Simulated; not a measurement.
# KSi4I3: one candidate of a structure search

Where does this trial cell of KSi4I3 go when cell and atoms are let free?

Method: DFT PBE, scalar-relativistic, plane waves, PAW.

## (1) Starting point

Symmetry: Pm-3m, No. 221, cubic system. Conventional cell: a = 7.657 Å, b = 7.657 Å, c = 7.657 Å, α = 90.00°, β = 90.00°, γ = 90.00°. Around K (site symmetry m-3m) lie 6 Si at 3.83 Å. Around Si (site symmetry 4/mmm) lie 2 K at 3.83 Å and 4 I at 3.83 Å. Around Si (site symmetry m-3m) lie 6 I at 3.83 Å. I (site symmetry 4/mmm) has 6 Si at 3.83 Å as nearest neighbours.

Structure file:

```
K Si I
1.0
     7.65650    0.00000    0.00000
     0.00000    7.65650    0.00000
     0.00000    0.00000    7.65650
K Si I
1 4 3
Direct
  0.00000 0.00000 0.00000
  0.50000 0.00000 0.00000
  0.00000 0.50000 0.00000
  0.00000 0.00000 0.50000
  0.50000 0.50000 0.50000
  0.00000 0.50000 0.50000
  0.50000 0.00000 0.50000
  0.50000 0.50000 0.00000
```

The cell is invented: random cell by space group and Wyckoff sites (Pm-3m, No. 221). Lengths come from tabulated atomic sizes and are only a guess.

## (2) Probe: one point on a coarse mesh

input.yaml reads:

```yaml
crystal:
  lattice:
    - [7.65650431, 0.0, 0.0]
    - [0.0, 7.65650431, 0.0]
    - [0.0, 0.0, 7.65650431]
  atoms:
    - { symbol: K, position: [0.0, 0.0, 0.0] }
    - { symbol: Si, position: [0.5, 0.0, 0.0] }
    - { symbol: Si, position: [0.0, 0.5, 0.0] }
    - { symbol: Si, position: [0.0, 0.0, 0.5] }
    - { symbol: Si, position: [0.5, 0.5, 0.5] }
    - { symbol: I, position: [0.0, 0.5, 0.5] }
    - { symbol: I, position: [0.5, 0.0, 0.5] }
    - { symbol: I, position: [0.5, 0.5, 0.0] }
basis:
  ecutwfc: 420
kpoints:
  mp_grid: { grid: [2, 2, 2] }
hamiltonian:
  xc: pbe
scf:
  occupations: { method: gaussian, width: 0.1 }
  lower_state_search: "off"
output:
  forces: true
  stress: true
  eigenvalues: true
```

Run with:

```bash
$ dft run input.yaml --threads 1 --pin off --max-ram 2048MiB --backend cpu --events-out ev --progress --plain --runs-dir out
```

The log of the run, shortened:

```text
Warning: RAYON_NUM_THREADS=1 ignored (pool sized by the plan → 1); use --threads N
[...]
Pseudopotentials: kind: paw
Pseudopotential: K, paw, valence charge 9, recommended cutoff 420 eV (normal), K.paw
Pseudopotential: Si, paw, valence charge 4, recommended cutoff 420 eV (normal), Si.paw
Pseudopotential: I, paw, valence charge 17, recommended cutoff 420 eV (normal), I.paw
Functional definition: PBE
[...]
Crystal: 8 atoms, lattice volume = 448.840 Å³
Basis set: ecut = 420 eV, 8733 PW (Γ), exchange–correlation on 108×108×108 points (8 copies of the dense FFT grid, shifted against one another)
Bands: 46, of which v1, the nominal top of the filled ones, is band 38 counted from 1 (37 counted from 0)
Symmetry: 48 space group operations
[...]
E sigma→0 (E₀):  -26607.944013 eV
Entropy (-TS):   -0.119378 eV (-14.922 meV/atom)
Fermi energy:    1.252067 eV
[...]
--- Forces (eV/Å), atoms counted from 1 ---
  atom   1  K     -0.00000000    -0.00000000    -0.00000000
  atom   2  Si     0.00000000     0.00000000     0.00000000
  atom   3  Si     0.00000000     0.00000000     0.00000000
  atom   4  Si     0.00000000     0.00000000     0.00000000
  atom   5  Si    -0.00000000    -0.00000000    -0.00000000
  atom   6  I      0.00000000    -0.00000000     0.00000000
  atom   7  I      0.00000000     0.00000000     0.00000000
  atom   8  I      0.00000000     0.00000000    -0.00000000
[...]
--- Stress (GPa, compression-positive) ---
       -3.586286       0.000000       0.000000
        0.000000      -3.586286      -0.000000
        0.000000       0.000000      -3.586286
  P = ⅓ Tr σ = -3.5863 GPa (-35.863 kbar)
--- Band table (eV) ---
[...]
```

It took 7 s on 1 thread of Arm Neoverse V2, shared host; peak memory 0.58 GiB.

From the probe: pressure -3.6 GPa, largest force 0.00 eV/Å, gap on this mesh none (metal). A cheap, loose relaxation comes first.

[end of part 1 of 3]
